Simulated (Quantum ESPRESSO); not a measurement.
Crystal: Mo.

```xyz
1
Lattice="-1.5300 1.5300 1.5300 1.5300 -1.5300 1.5300 1.5300 1.5300 -1.5300" Properties=species:S:1:pos:R:3 pbc="T T T"
Mo    0.0000    0.0000    0.0000
```

The cell was built by a generator and needn't be a form met in nature.

Base run:

| Property | Result |
| --- | --- |
| Program | Quantum ESPRESSO 7.5 |
| Functional | PBEsol |
| Potentials or basis | GBRV 1.5 PBEsol |
| Cutoff | 612 eV |
| Density cutoff | 4898 eV |
| k mesh | 18 × 18 × 18 |
| Occupations | methfessel-paxton, width 0.1 eV |
| Spin | no spin polarisation |

Its results: band gap on the k mesh none (metal or under the smearing width); pressure 20.8 GPa.

Question: The run is repeated on the same cell with these changes: functional from PBEsol to PBE; potentials or basis from GBRV 1.5 PBEsol to GBRV 1.5 PBE. What comes out?

Answer: Band gap on the k mesh none (metal or under the smearing width); pressure 30.0 GPa.

Caveats: so large a pressure means that the cell lies far from this level's equilibrium, or that cutoff or potentials fall short (some runs); the pressure on the cell as given is tens of GPa (some runs).

Not every run made on this cell is shown here.

Wall time of the runs: PBE single point, 10 s on one thread of Intel Xeon 6975P-C (Granite Rapids); PBEsol single point, 15 s on one thread of Intel Xeon Platinum 8375C (Ice Lake). Launch command: `OMP_NUM_THREADS=1 pw.x -in pw.in > pw.out`. This isn't a like-for-like benchmark. The hosts were shared with other jobs.
